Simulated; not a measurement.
# FGeH3: molecular dynamics

The plan is to follow the molecule's vibrations and see whether its bonds hold. The start is relaxed first. Runs: 166 steps of 1 fs under a Langevin thermostat at 300 K; 166 steps of 0.25 fs under a Nosé-Hoover thermostat at 2000 K; 40 steps of 2 fs under a Nosé-Hoover thermostat at 1500 K. SMILES of the start: [F][GeH3].

All numbers below are computed with an electronic-structure code (RKS PBE/def2-SVP).

**1. Starting point**

Bond lengths: Ge1–F2 1.680 Å, Ge1–H3 1.550 Å, Ge1–H4 1.549 Å, Ge1–H5 1.549 Å. Angles: F2–Ge1–H3 109.5°, F2–Ge1–H4 109.5°, F2–Ge1–H5 109.5°, H3–Ge1–H4 109.5°, H3–Ge1–H5 109.5°, H4–Ge1–H5 109.5°.

Coordinates:

```xyz
5

Ge    0.0000    0.0000    0.0000
F     0.0000    0.0000    1.6800
H     1.4616    0.0000   -0.5162
H    -0.7300    1.2648   -0.5162
H    -0.7300   -1.2648   -0.5162
```

**2. Relaxing the start**

File input.yaml:

```yaml
crystal:
  periodic: [false, false, false]
  atoms:
    - { symbol: Ge, position_ang: [0.0, 0.0, 0.0] }
    - { symbol: F, position_ang: [0.0, 0.0, 1.68] }
    - { symbol: H, position_ang: [1.4616, 0.0, -0.5162] }
    - { symbol: H, position_ang: [-0.73, 1.2648, -0.5162] }
    - { symbol: H, position_ang: [-0.73, -1.2648, -0.5162] }
basis:
  gaussian: { orbitals: def2-SVP }
hamiltonian:
  xc: pbe
relax:
  f_tol: 0.02
  max_steps: 40
```

The run is started by

```console
$ dft run input.yaml --threads 1 --pin off --max-ram 2048MiB --backend cpu --events-out ev --progress --plain --runs-dir out
```

The log of the run, cut to the lines that bear on the results:

```text
Warning: RAYON_NUM_THREADS=1 ignored (pool sized by the plan → 1); use --threads N
[...]
Functional definition: PBE
[...]
673 factors; their error is unknown
[...]
mean field -59263.65548519 eV, -2177.8991687323 hartree, gradient 5.1e-5 eV, S^2 0.000000; 0 other end points of the search recorded, 0 dependent functions left out
[...]
reference -59263.65551355 eV, -2177.8991697746 hartree; 22, 22 occupied and 39, 39 virtual orbitals, 673 factors
relax step   1: F+E_penalty+E_count = -59263.65548519 eV  Δ(F+E_penalty+E_count) = +0.000e0 eV  max|allowed force component| = 2.956e0 eV/Å  Δτ_max = 0.0000 Å  (23 SCF iters, accepted)
[...]
relax step   3: F+E_penalty+E_count = -59263.76836263 eV  Δ(F+E_penalty+E_count) = -2.487e-2 eV  max|allowed force component| = 1.044e-1 eV/Å  Δτ_max = 0.0385 Å  (23 SCF iters, accepted)
[...]
relax step   4: F+E_penalty+E_count = -59263.76966685 eV  Δ(F+E_penalty+E_count) = -1.304e-3 eV  max|allowed force component| = 1.750e-2 eV/Å  Δτ_max = 0.0130 Å  (24 SCF iters, accepted)
673 factors; their error is unknown
mean field -59263.76966685 eV, -2177.9033648310 hartree, gradient 2.2e-5 eV, S^2 0.000000; 1 other end points of the search recorded, 0 dependent functions left out
[...]
reference -59263.76969468 eV, -2177.9033658536 hartree; 22, 22 occupied and 39, 39 virtual orbitals, 673 factors
Total energy: -59263.76969468 eV, -2177.9033658536 hartree
Atom 0 at     0.000338     0.000000    -0.059936 Å, force    -0.000337    -0.000000     0.017503 eV/Å
Atom 1 at     0.000115    -0.000000     1.702139 Å, force     0.000026     0.000000    -0.004868 eV/Å
Atom 2 at     1.485456    -0.000000    -0.503416 Å, force    -0.013810     0.000000    -0.004255 eV/Å
Atom 3 at    -0.742154     1.286125    -0.503694 Å, force     0.007060    -0.012280    -0.004190 eV/Å
Atom 4 at    -0.742154    -1.286125    -0.503694 Å, force     0.007060     0.012280    -0.004190 eV/Å
Dipole moment:     0.000061     0.000000    -0.405559 e Å
```

Wall time 4.7 s (1 thread of Arm Neoverse V2, shared host); peak memory 0.11 GiB.

The steps of the relaxation:

```csv
step,energy from step 1 (eV),largest force component (eV/Å)
1,0.0000,2.9560
2,-0.0880,1.3075
3,-0.1129,0.1044
4,-0.1142,0.0175
```

Step 1 is the start.

After: Bond lengths: Ge1–F2 1.762 Å, Ge1–H3 1.550 Å, Ge1–H4 1.550 Å, Ge1–H5 1.550 Å. Angles: F2–Ge1–H3 106.6°, F2–Ge1–H4 106.6°, F2–Ge1–H5 106.6°, H3–Ge1–H4 112.2°, H3–Ge1–H5 112.2°, H4–Ge1–H5 112.2°.

**3. Run 1**

166 steps of 1 fs under a Langevin thermostat at 300 K, from the relaxed start.

File input.yaml:

```yaml
crystal:
  periodic: [false, false, false]
  atoms:
    - { symbol: Ge, position_ang: [0.000338, 0.0, -0.059936] }
    - { symbol: F, position_ang: [0.000115, 0.0, 1.702139] }
    - { symbol: H, position_ang: [1.485456, 0.0, -0.503416] }
    - { symbol: H, position_ang: [-0.742154, 1.286125, -0.503694] }
    - { symbol: H, position_ang: [-0.742154, -1.286125, -0.503694] }
basis:
  gaussian: { orbitals: def2-SVP }
hamiltonian:
  xc: pbe
md:
  timestep: 1.0
  n_steps: 166
  ensemble: nvt_langevin
  temperature: 300.0
  initial_velocities: maxwell_boltzmann
  seed: 944573
  friction: 0.02
```

The run is started by

```console
$ dft run input.yaml --threads 1 --pin off --max-ram 2048MiB --backend cpu --events-out ev --progress --plain --runs-dir out
```

The log of the run, cut to the lines that bear on the results:

```text
Warning: RAYON_NUM_THREADS=1 ignored (pool sized by the plan → 1); use --threads N
[...]
Functional definition: PBE
[...]
673 factors; their error is unknown
[...]
mean field -59263.76966684 eV, -2177.9033648305 hartree, gradient 5.5e-5 eV, S^2 0.000000; 0 other end points of the search recorded, 0 dependent functions left out
[...]
reference -59263.76969467 eV, -2177.9033658531 hartree; 22, 22 occupied and 39, 39 virtual orbitals, 673 factors
md step     0: t =     0.00 fs  T =   240.0 K  F+E_penalty+E_count = -59263.76966684 eV  E_kin = 0.155112 eV  (24 SCF iters)
[...]
md step    21: t =    21.00 fs  T =   162.4 K  F+E_penalty+E_count = -59263.74428962 eV  E_kin = 0.104973 eV  (22 SCF iters)
[...]
md step    42: t =    42.00 fs  T =   187.1 K  F+E_penalty+E_count = -59263.70481351 eV  E_kin = 0.120929 eV  (22 SCF iters)
[...]
md step    63: t =    63.00 fs  T =   203.9 K  F+E_penalty+E_count = -59263.61250130 eV  E_kin = 0.131769 eV  (23 SCF iters)
[...]
md step    82: t =    82.00 fs  T =   292.7 K  F+E_penalty+E_count = -59263.67999366 eV  E_kin = 0.189178 eV  (22 SCF iters)
md step    83: t =    83.00 fs  T =   247.0 K  F+E_penalty+E_count = -59263.66882640 eV  E_kin = 0.159645 eV  (22 SCF iters)
```

**4. More of the same log: dynamics from the start**

Output, continued, cut to the lines that bear on the results:

```text
md step    84: t =    84.00 fs  T =   265.3 K  F+E_penalty+E_count = -59263.65446919 eV  E_kin = 0.171476 eV  (24 SCF iters)
[...]
md step   104: t =   104.00 fs  T =   185.0 K  F+E_penalty+E_count = -59263.65648574 eV  E_kin = 0.119571 eV  (23 SCF iters)
[...]
md step   124: t =   124.00 fs  T =   169.6 K  F+E_penalty+E_count = -59263.60182532 eV  E_kin = 0.109636 eV  (23 SCF iters)
[...]
md step   144: t =   144.00 fs  T =   129.4 K  F+E_penalty+E_count = -59263.64690141 eV  E_kin = 0.083640 eV  (23 SCF iters)
[...]
md step   164: t =   164.00 fs  T =   274.9 K  F+E_penalty+E_count = -59263.66340970 eV  E_kin = 0.177668 eV  (22 SCF iters)
[...]
md step   165: t =   165.00 fs  T =   268.6 K  F+E_penalty+E_count = -59263.65370724 eV  E_kin = 0.173607 eV  (23 SCF iters)
[...]
md step   166: t =   166.00 fs  T =   260.9 K  F+E_penalty+E_count = -59263.64828460 eV  E_kin = 0.168625 eV  (23 SCF iters)
Total energy: -59263.64831264 eV, -2177.8989051460 hartree
Atom 0 at     0.020734     0.250644    -0.127751 Å, force    -1.326611     0.741750     0.397122 eV/Å
Atom 1 at     0.354196    -0.307805     1.526903 Å, force     0.188696     0.334068    -0.448903 eV/Å
Atom 2 at     0.825308    -0.586807    -1.099684 Å, force     0.252899    -0.489732    -0.269328 eV/Å
Atom 3 at     0.337610     1.779494    -0.412353 Å, force     0.127465    -0.451398     0.443219 eV/Å
Atom 4 at    -1.574436     0.133793    -0.208676 Å, force     0.757551    -0.134687    -0.122110 eV/Å
Dipole moment:    -0.024330     0.097808    -0.373634 e Å
```

It took 2.4 min on 1 thread of Arm Neoverse V2, shared host; peak memory 0.097 GiB.

**5. The trajectory**

The trajectory, every 12 steps (energies from step 0):

```csv
time (fs),T (K),potential energy change (meV/atom)
0.0,240,0.0
12.0,100,14.3
24.0,148,9.6
36.0,142,12.7
48.0,251,16.1
60.0,285,25.8
72.0,251,18.4
84.0,265,23.0
96.0,194,16.5
108.0,230,19.0
120.0,266,17.5
132.0,300,18.9
144.0,129,24.6
156.0,313,9.2
166.0,261,24.3
```

time (fs), T (K) and a bar:
```
      0.0        240 ##################
      7.0         60 
     14.0        145 #########
     22.0        152 #########
     29.0        109 #####
     36.0        142 ########
     43.0        191 #############
     51.0        246 ###################
     58.0        307 #########################
     65.0        266 #####################
     72.0        251 ###################
     79.0        235 ##################
     87.0        216 ################
     94.0        183 ############
    101.0        145 #########
    108.0        230 #################
    115.0        220 ################
    123.0        171 ###########
    130.0        245 ###################
    137.0        359 ##############################
    144.0        129 #######
    152.0        351 #############################
    159.0        235 ##################
    166.0        261 ####################
```

**6. Snapshots as a file**

Extended XYZ, with forces in eV/Å:

```xyz
5
time_fs=21.0 T=162 dE=0.0254
Ge    0.019   -0.008   -0.069   -0.277   -0.020    0.156
F     0.041    0.059    1.695    0.031    0.049   -0.050
H     1.502   -0.164   -0.506   -0.097    0.207   -0.064
H    -0.753    1.288   -0.529    0.353   -0.339    0.021
H    -0.766   -1.306   -0.413   -0.010    0.104   -0.063
5
time_fs=42.0 T=187 dE=0.0649
Ge    0.046   -0.022   -0.061    0.111    0.304    0.243
F     0.080    0.055    1.721    0.112   -0.155   -0.612
H     1.493    0.001   -0.653   -0.095   -0.350    0.290
H    -0.553    1.312   -0.524   -0.306    0.258   -0.012
H    -0.860   -1.210   -0.475    0.178   -0.057    0.091
5
time_fs=62.0 T=216 dE=0.1561
Ge    0.040    0.038   -0.048    1.372   -0.782    0.346
F     0.119    0.009    1.698   -0.162    0.137    0.568
H     1.491   -0.497   -0.396   -0.358    0.621   -0.236
H    -0.431    1.430   -0.411   -0.041    0.453   -0.343
H    -0.844   -1.119   -0.423   -0.810   -0.428   -0.336
5
time_fs=83.0 T=247 dE=0.1008
Ge    0.031    0.104   -0.054   -0.505   -0.331    0.306
F     0.136   -0.009    1.728   -0.015    0.129   -0.775
H     1.407   -0.246   -0.653    0.075   -0.344    0.083
H    -0.283    1.517   -0.529   -0.064    0.643    0.195
H    -1.228   -0.732   -0.501    0.509   -0.097    0.191
5
time_fs=104.0 T=185 dE=0.1132
Ge    0.021    0.151   -0.040   -0.923   -0.396   -0.646
F     0.144   -0.059    1.681    0.443   -0.277    0.645
H     1.166   -0.433   -0.899    0.283   -0.104    0.253
H    -0.014    1.677   -0.172   -0.183    0.245   -0.223
H    -1.288   -0.688   -0.376    0.381    0.532   -0.029
5
time_fs=124.0 T=170 dE=0.1678
Ge    0.013    0.167   -0.044    0.550   -0.024   -0.657
F     0.209   -0.169    1.668   -0.174    0.116    0.176
H     1.263   -0.671   -0.664   -1.041    0.529    0.163
H     0.085    1.704   -0.332    0.370   -0.118    0.224
H    -1.468   -0.103   -0.477    0.294   -0.502    0.095
5
time_fs=145.0 T=159 dE=0.1040
Ge    0.000    0.210   -0.081    1.495   -0.810   -0.128
F     0.245   -0.239    1.605    0.019   -0.139    0.035
H     0.979   -0.661   -1.000   -0.368    0.317    0.466
H     0.472    1.652   -0.117   -0.152    0.585   -0.157
H    -1.403   -0.186   -0.402   -0.994    0.046   -0.217
5
time_fs=166.0 T=261 dE=0.1214
Ge    0.021    0.251   -0.128   -1.327    0.742    0.397
F     0.354   -0.308    1.527    0.189    0.334   -0.449
H     0.825   -0.587   -1.100    0.253   -0.490   -0.269
H     0.338    1.780   -0.412    0.128   -0.451    0.443
H    -1.574    0.134   -0.209    0.758   -0.135   -0.122
```

On run 1: Against a set 300 K the second half averages 247 K with a spread of 59 K. The bonding pattern survives the run.

**7. Run 2**

166 steps of 0.25 fs under a Nosé-Hoover thermostat at 2000 K, from the relaxed start.

Changes to input.yaml since step 3:

```diff
@@ -13,8 +13,8 @@
 md:
-  timestep: 1.0
+  timestep: 0.25
   n_steps: 166
-  ensemble: nvt_langevin
-  temperature: 300.0
+  ensemble: nvt_nose_hoover
+  temperature: 2000.0
   initial_velocities: maxwell_boltzmann
-  seed: 944573
-  friction: 0.02
+  seed: 487281
+  nose_hoover: { tau: 300.0, chain_length: 3 }
```

The run is started by

```console
$ dft run input.yaml --threads 1 --pin off --max-ram 2048MiB --backend cpu --events-out ev --progress --plain --runs-dir out
```

The log of the run, cut to the lines that bear on the results:

```text
Warning: RAYON_NUM_THREADS=1 ignored (pool sized by the plan → 1); use --threads N
[...]
Functional definition: PBE
[...]
673 factors; their error is unknown
[...]
mean field -59263.76966684 eV, -2177.9033648305 hartree, gradient 5.5e-5 eV, S^2 0.000000; 0 other end points of the search recorded, 0 dependent functions left out
[...]
reference -59263.76969467 eV, -2177.9033658531 hartree; 22, 22 occupied and 39, 39 virtual orbitals, 673 factors
md step     0: t =     0.00 fs  T =  2000.0 K  F+E_penalty+E_count = -59263.76966684 eV  E_kin = 0.775560 eV  conserved = -59262.99410685 eV  (24 SCF iters)
[...]
md step    21: t =     5.25 fs  T =   722.9 K  F+E_penalty+E_count = -59263.27383251 eV  E_kin = 0.280309 eV  conserved = -59262.99354446 eV  (25 SCF iters)
[...]
md step    42: t =    10.50 fs  T =   521.6 K  F+E_penalty+E_count = -59263.19604087 eV  E_kin = 0.202269 eV  conserved = -59262.99389516 eV  (25 SCF iters)
[...]
md step    63: t =    15.75 fs  T =  1070.2 K  F+E_penalty+E_count = -59263.40874933 eV  E_kin = 0.415019 eV  conserved = -59262.99399823 eV  (24 SCF iters)
[...]
md step    82: t =    20.50 fs  T =  1198.7 K  F+E_penalty+E_count = -59263.45763694 eV  E_kin = 0.464814 eV  conserved = -59262.99362836 eV  (25 SCF iters)
md step    83: t =    20.75 fs  T =  1188.1 K  F+E_penalty+E_count = -59263.45351962 eV  E_kin = 0.460737 eV  conserved = -59262.99361633 eV  (24 SCF iters)
```

**8. The log goes on: dynamics from the start**

Output, continued, cut to the lines that bear on the results:

```text
md step    84: t =    21.00 fs  T =  1182.7 K  F+E_penalty+E_count = -59263.45136608 eV  E_kin = 0.458619 eV  conserved = -59262.99360912 eV  (24 SCF iters)
[...]
md step   104: t =    26.00 fs  T =  1535.7 K  F+E_penalty+E_count = -59263.58801169 eV  E_kin = 0.595507 eV  conserved = -59262.99408890 eV  (24 SCF iters)
[...]
md step   124: t =    31.00 fs  T =   390.3 K  F+E_penalty+E_count = -59263.14291470 eV  E_kin = 0.151360 eV  conserved = -59262.99359139 eV  (24 SCF iters)
[...]
md step   144: t =    36.00 fs  T =   811.4 K  F+E_penalty+E_count = -59263.30574717 eV  E_kin = 0.314659 eV  conserved = -59262.99367494 eV  (23 SCF iters)
[...]
md step   164: t =    41.00 fs  T =  1572.6 K  F+E_penalty+E_count = -59263.60018124 eV  E_kin = 0.609828 eV  conserved = -59262.99388046 eV  (24 SCF iters)
[...]
md step   165: t =    41.25 fs  T =  1621.1 K  F+E_penalty+E_count = -59263.61893561 eV  E_kin = 0.628618 eV  conserved = -59262.99391859 eV  (23 SCF iters)
[...]
md step   166: t =    41.50 fs  T =  1662.3 K  F+E_penalty+E_count = -59263.63487184 eV  E_kin = 0.644593 eV  conserved = -59262.99395527 eV  (24 SCF iters)
Total energy: -59263.63489980 eV, -2177.8984122331 hartree
Atom 0 at    -0.005740    -0.003700    -0.062789 Å, force     0.093827     0.336527    -0.155365 eV/Å
Atom 1 at     0.018382     0.008686     1.714243 Å, force    -0.343523    -0.290984    -0.362408 eV/Å
Atom 2 at     1.541638     0.069409    -0.341525 Å, force    -0.396977    -0.040873    -0.214863 eV/Å
Atom 3 at    -0.770835     1.351902    -0.459669 Å, force     0.332369    -0.750848     0.103453 eV/Å
Atom 4 at    -0.676017    -1.318431    -0.732151 Å, force     0.314304     0.746179     0.629182 eV/Å
Dipole moment:    -0.032252    -0.030433    -0.409948 e Å
```

Run time: 2.5 min. Hardware: 1 thread of Arm Neoverse V2, shared host; peak memory 0.098 GiB.

**9. What the atoms did**

The trajectory, every 7 steps (energies from step 0):

```csv
time (fs),T (K),potential energy change (meV/atom),conserved energy change (meV/atom)
0.0,2000,0.0,0.00
1.8,1688,24.2,0.05
3.5,1109,69.2,0.10
5.2,723,99.2,0.11
7.0,672,103.1,0.09
8.8,736,98.1,0.04
10.5,522,114.7,0.04
12.2,146,143.9,0.14
14.0,374,126.3,0.12
15.8,1070,72.2,0.02
17.5,1403,46.5,0.03
19.2,1304,54.2,0.07
21.0,1183,63.7,0.10
22.8,1296,54.9,0.09
24.5,1541,35.9,0.04
26.2,1493,39.6,0.00
28.0,883,87.1,0.07
29.8,338,129.4,0.15
31.5,484,118.0,0.08
33.2,790,94.4,0.04
35.0,835,90.9,0.07
36.8,816,92.4,0.10
38.5,997,78.4,0.10
40.2,1399,47.4,0.07
41.5,1662,27.0,0.03
```

time (fs), T (K) and a bar:
```
      0.0       2000 ##############################
      1.8       1688 #########################
      3.5       1109 ################
      5.5        696 #########
      7.2        684 #########
      9.0        729 ##########
     10.8        463 #####
     12.8        125 
     14.5        567 #######
     16.2       1223 ##################
     18.0       1402 ####################
     19.8       1255 ##################
     21.8       1199 #################
     23.5       1404 ####################
     25.2       1586 #######################
     27.0       1287 ###################
     28.8        580 #######
     30.8        354 ####
     32.5        685 #########
     34.2        842 ###########
     36.0        811 ###########
     38.0        918 #############
     39.8       1273 ##################
     41.5       1662 #########################
```

**10. Snapshots as a file**

Extended XYZ, with forces in eV/Å:

```xyz
5
time_fs=5.2 T=723 dE=0.4958
Ge   -0.004    0.002   -0.056    1.468    0.372   -1.485
F    -0.007   -0.006    1.694    0.168    0.169    0.255
H     1.549   -0.072   -0.754   -1.322    0.261    0.950
H    -0.590    1.500   -0.515    0.133   -1.599    0.360
H    -0.486   -1.478   -0.385   -0.446    0.797   -0.080
5
time_fs=10.5 T=522 dE=0.5736
Ge   -0.004    0.005   -0.056    0.814   -1.469   -0.114
F    -0.013   -0.009    1.689    0.326    0.268    0.561
H     1.335   -0.083   -0.790    0.947    0.200    0.218
H    -0.430    1.374   -0.455   -1.107    0.697   -0.347
H    -0.351   -1.491   -0.291   -0.980    0.304   -0.317
5
time_fs=15.5 T=979 dE=0.3963
Ge   -0.001    0.004   -0.057    0.192   -0.482    0.157
F    -0.013   -0.009    1.692    0.366    0.278    0.481
H     1.328   -0.044   -0.764    1.198    0.107    0.023
H    -0.517    1.364   -0.463   -0.853    0.319   -0.218
H    -0.450   -1.431   -0.277   -0.903   -0.222   -0.443
5
time_fs=20.8 T=1188 dE=0.3161
Ge    0.003    0.001   -0.058    0.088    0.606   -1.112
F    -0.010   -0.005    1.700    0.283    0.154    0.033
H     1.557    0.019   -0.709   -1.414   -0.036    0.788
H    -0.796    1.416   -0.519    0.722   -1.458    0.404
H    -0.754   -1.379   -0.364    0.321    0.734   -0.113
5
time_fs=26.0 T=1536 dE=0.1817
Ge    0.007   -0.001   -0.063   -1.270   -0.309    0.266
F    -0.002    0.000    1.709    0.127   -0.015   -0.224
H     1.495    0.075   -0.481   -0.147   -0.151   -0.122
H    -0.925    1.160   -0.491    0.368    0.448   -0.027
H    -0.990   -1.177   -0.484    0.923    0.026    0.107
5
time_fs=31.0 T=390 dE=0.6268
Ge    0.006   -0.003   -0.066   -1.566   -0.190    1.519
F     0.007    0.006    1.716   -0.148   -0.173   -0.275
H     1.437    0.098   -0.290    1.581   -0.043   -0.803
H    -0.979    1.026   -0.473   -0.215    1.857   -0.324
H    -1.018   -0.994   -0.584    0.347   -1.451   -0.117
5
time_fs=36.2 T=810 dE=0.4647
Ge    0.001   -0.006   -0.065   -0.280    1.480    0.078
F     0.015    0.009    1.718   -0.294   -0.271   -0.483
H     1.634    0.103   -0.269   -1.450   -0.168   -0.326
H    -1.022    1.251   -0.507    1.333   -0.696    0.393
H    -0.927   -1.108   -0.700    0.690   -0.344    0.339
5
time_fs=41.5 T=1662 dE=0.1348
Ge   -0.006   -0.004   -0.063    0.094    0.337   -0.155
F     0.018    0.009    1.714   -0.344   -0.291   -0.362
H     1.542    0.069   -0.342   -0.397   -0.041   -0.215
H    -0.771    1.352   -0.460    0.332   -0.751    0.103
H    -0.676   -1.318   -0.732    0.314    0.746    0.629
```

Reading of run 2. Against a set 2000 K the second half averages 1017 K with a spread of 383 K; 77 meV/atom has gone into potential energy, and a thermostat that acts over some 300 fs has not made it up in 42 fs. The conserved energy strays from its start by at most 0.15 meV/atom, 0.2 % of the mean kinetic energy, which is good for a step of 0.25 fs. No bond forms or breaks.

(Part 1 of 2 ends here.)
